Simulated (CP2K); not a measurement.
# MNDOD run of C2H10Si2 (SMILES C[SiH2]C[SiH3])

Aim: the vertical electron affinity of C2H10Si2 at MNDOD, from 2 runs. 

The calculation is run with CP2K 2026.2.

### Step 1. The molecule

C2H10Si2: 14 atoms, total charge 0, spin state singlet. As SMILES, `C[SiH2]C[SiH3]`. The shape comes from a force field and isn't a relaxed structure. This is one conformer, not always the lowest.

Bond lengths: C1–Si2 1.819 Å, Si2–C3 1.860 Å, C3–Si4 1.832 Å, C1–H5 1.091 Å, C1–H6 1.113 Å, C1–H7 1.126 Å, Si2–H8 1.549 Å, Si2–H9 1.436 Å, C3–H10 1.095 Å, C3–H11 1.070 Å, Si4–H12 1.493 Å, Si4–H13 1.442 Å, Si4–H14 1.467 Å. Some angles: C1–Si2–C3 114.9°, Si2–C3–Si4 107.5°, C1–Si2–H8 110.5°, C1–Si2–H9 109.5°, C3–Si2–H8 109.4°, C3–Si2–H9 106.9°, Si2–C1–H5 111.7°, Si2–C1–H6 112.5°, Si2–C1–H7 113.3°, Si2–C3–H10 109.6°.

### Step 2. A single-point energy at MNDOD

Input file mol.inp:

```
&FORCE_EVAL
 METHOD Quickstep
 &DFT
  &QS
   METHOD MNDOD
   EPS_DEFAULT 1.0E-10
   &SE
    &COULOMB
     CUTOFF [angstrom] 50
     RC_RANGE [angstrom] 0
    &END COULOMB
    &EXCHANGE
     CUTOFF [angstrom] 50
     RC_RANGE [angstrom] 0
    &END EXCHANGE
   &END SE
  &END QS
  &POISSON
   PERIODIC NONE
   POISSON_SOLVER ANALYTIC
  &END POISSON
  &SCF
   SCF_GUESS ATOMIC
   EPS_SCF 1.0E-06
   MAX_SCF 100
   &DIAGONALIZATION
    ALGORITHM STANDARD
   &END DIAGONALIZATION
   &MIXING
    METHOD DIRECT_P_MIXING
    ALPHA 0.4
   &END MIXING
  &END SCF
  &PRINT
   &MOMENTS
    PERIODIC F
    REFERENCE COM
    MAX_MOMENT 1
   &END MOMENTS
   &MO ON
    ENERGIES T
    OCCUPATION_NUMBERS T
    NDIGITS 6
    &EACH
     QS_SCF 0
    &END EACH
    ADD_LAST NUMERIC
   &END MO
   &HIRSHFELD OFF
   &END HIRSHFELD
  &END PRINT
 &END DFT
 &SUBSYS
  &CELL
   ABC 14.4 13.5 14.8
   PERIODIC NONE
  &END CELL
  &COORD
   UNIT bohr
   C     -2.9438154     1.2768879     1.9900706
   Si    -0.5393278    -1.1723861     1.7903265
   C      2.3840785    -0.2405621     0.0738883
   Si     1.5847243     0.0183303    -3.2847219
   H     -4.5343978     0.6918287     3.1656692
   H     -2.2177826     3.0454826     2.8646358
   H     -3.7335319     1.8379476     0.0948643
   H     -1.6446286    -3.5972827     0.5799569
   H      0.2148619    -1.9057888     4.2917570
   H      3.8374668    -1.6877144     0.3448750
   H      3.1596221     1.4613252     0.8409281
   H      3.8748834     0.8329913    -4.7167564
   H     -0.3628274     1.8831121    -3.6836431
   H      0.7814018    -2.4179046    -4.3376773
  &END COORD
  &TOPOLOGY
   &CENTER_COORDINATES
   &END CENTER_COORDINATES
  &END TOPOLOGY
 &END SUBSYS
&END FORCE_EVAL

&GLOBAL
 PROJECT_NAME mol
 RUN_TYPE ENERGY
 PRINT_LEVEL MEDIUM
&END GLOBAL
```

Started as:

```console
$ OMP_NUM_THREADS=1 cp2k.psmp mol.inp > mol.out
```

Standard output:

```text
CP2K| version string:                                       CP2K version 2026.2
[...]
 GLOBAL| Method name                                                        CP2K
[...]
 GLOBAL| Run type                                                         ENERGY
[...]
                             - Atoms:                                         14
[...]
                             - Spherical basis functions:                     36
[...]
 Number of electrons:                                                         26
[...]
     1 P_Mix/Diag. 0.40E+00    0.0     0.76653747       -13.4070303288 -1.34E+01
[...]
    16 DIIS/Diag.  0.42E-06    0.0     0.00000095       -20.9911566681 -1.16E-11
  *** SCF run converged in    16 steps ***
  Core-core repulsion energy [eV]:                           1603.69132405876553
  Core Hamiltonian energy [eV]:                              -828.08892752245208
  Two-electron integral energy [eV]:                        -2693.60163645172815
  Electronic energy [eV]:                                   -2174.88974574831627
  Total energy [eV]:                                         -571.19842168955051
  Atomic reference energy [eV]:                               570.50264434561973
  Heat of formation [kcal/mol]:                               -16.04500799131074
[...]
 SE_DIPOLE| Moment [Debye]          0.03229563      -1.24031242      -0.84848700
 SE_DIPOLE| Derivative [a.u.]       0.00000000       0.00000000       0.00000000
 ENERGY| Total FORCE_EVAL ( QS ) energy [hartree]            -20.991156668128301
[...]
```

Run time: 0.48 s. Hardware: 1 thread of Arm Neoverse N1, shared host; peak memory 0.14 GiB.

### Step 3. The doublet anion

Input file qs.inp:

```
&GLOBAL
  PROJECT qs
  RUN_TYPE ENERGY
  PRINT_LEVEL MEDIUM
&END GLOBAL

&FORCE_EVAL
  METHOD Quickstep
  &DFT
    CHARGE -1
    MULTIPLICITY 2
    UKS T
    &QS
      METHOD MNDOD
      EPS_DEFAULT 1.0E-10
      &SE
        &COULOMB
          CUTOFF [angstrom] 50
          RC_RANGE [angstrom] 0
        &END COULOMB
        &EXCHANGE
          CUTOFF [angstrom] 50
          RC_RANGE [angstrom] 0
        &END EXCHANGE
      &END SE
    &END QS
    &POISSON
      PERIODIC NONE
      POISSON_SOLVER ANALYTIC
    &END POISSON
    &SCF
      SCF_GUESS ATOMIC
      EPS_SCF 1.0E-06
      MAX_SCF 30
      &OT
        MINIMIZER CG
        PRECONDITIONER FULL_ALL
      &END OT
      &OUTER_SCF
        EPS_SCF 1.0E-06
        MAX_SCF 5
      &END OUTER_SCF
    &END SCF
    &PRINT
      &MOMENTS
        PERIODIC F
        REFERENCE COM
        MAX_MOMENT 1
      &END MOMENTS
      &MO_CUBES
        NLUMO 5
        NHOMO -1
        WRITE_CUBE F
      &END MO_CUBES
      &HIRSHFELD OFF
      &END HIRSHFELD
    &END PRINT
  &END DFT
  &SUBSYS
    &CELL
      ABC 14.4 13.5 14.8
      PERIODIC NONE
    &END CELL
    &COORD
      UNIT bohr
      C     -2.9438154     1.2768879     1.9900706
      Si    -0.5393278    -1.1723861     1.7903265
      C      2.3840785    -0.2405621     0.0738883
      Si     1.5847243     0.0183303    -3.2847219
      H     -4.5343978     0.6918287     3.1656692
      H     -2.2177826     3.0454826     2.8646358
      H     -3.7335319     1.8379476     0.0948643
      H     -1.6446286    -3.5972827     0.5799569
      H      0.2148619    -1.9057888     4.2917570
      H      3.8374668    -1.6877144     0.3448750
      H      3.1596221     1.4613252     0.8409281
      H      3.8748834     0.8329913    -4.7167564
      H     -0.3628274     1.8831121    -3.6836431
      H      0.7814018    -2.4179046    -4.3376773
    &END COORD
    &TOPOLOGY
      &CENTER_COORDINATES
      &END CENTER_COORDINATES
    &END TOPOLOGY
  &END SUBSYS
&END FORCE_EVAL
```

Started as:

```console
$ OMP_NUM_THREADS=1 cp2k.psmp -i qs.inp -o qs.out
```

Standard output:

```text
CP2K| version string:                                       CP2K version 2026.2
[...]
 GLOBAL| Method name                                                        CP2K
[...]
 GLOBAL| Run type                                                         ENERGY
[...]
                             - Atoms:                                         14
[...]
                             - Spherical basis functions:                     36
[...]
 Number of electrons:                                                         14
[...]
     1 OT CG       0.15E+00    0.0     0.15708424       -14.7571828366 -1.48E+01
[...]
    13 OT CG       0.95E+00    0.0     0.00000046       -20.9428129944 -5.29E-10
  *** SCF run converged in    13 steps ***
  Core-core repulsion energy [eV]:                           1603.69132405876553
  Core Hamiltonian energy [eV]:                              -841.90957031603944
  Two-electron integral energy [eV]:                        -2663.32935433888269
  Electronic energy [eV]:                                   -2173.57424748548056
  Total energy [eV]:                                         -569.88292342671525
  Atomic reference energy [eV]:                               570.50264434561973
  Heat of formation [kcal/mol]:                                14.29110502510621
[...]
 SE_DIPOLE| Moment [Debye]         -1.22804487      -2.65002713       1.07777036
 SE_DIPOLE| Derivative [a.u.]       0.00000000       0.00000000       0.00000000
 *** WARNING in qs_scf_post_se.F:140 :: Printing of MO cube files not ***
 *** implemented for Semi-Empirical method.                           ***
 ENERGY| Total FORCE_EVAL ( QS ) energy [hartree]            -20.942812994400796
[...]
```

Wall time 1.9 s (1 thread of Arm Neoverse N1, shared host); peak memory 0.14 GiB.

### Step 4. Summary of results

At MNDOD:

| quantity | value |
| --- | --- |
| singlet C2H10Si2: total energy | -20.99116 Eh |
| singlet C2H10Si2: dipole moment | 1.50 D |
| singlet C2H10Si2: HOMO energy | -12.03 eV |
| singlet C2H10Si2: heat of formation | -16.0 kcal/mol |
| doublet anion: total energy | -20.94281 Eh |
| doublet anion: heat of formation | 14.3 kcal/mol |
| vertical electron affinity (to the doublet anion) | -1.315 eV |

In words: The anion lies 1.32 eV (30 kcal/mol) above the neutral: the electron isn't bound at this level.
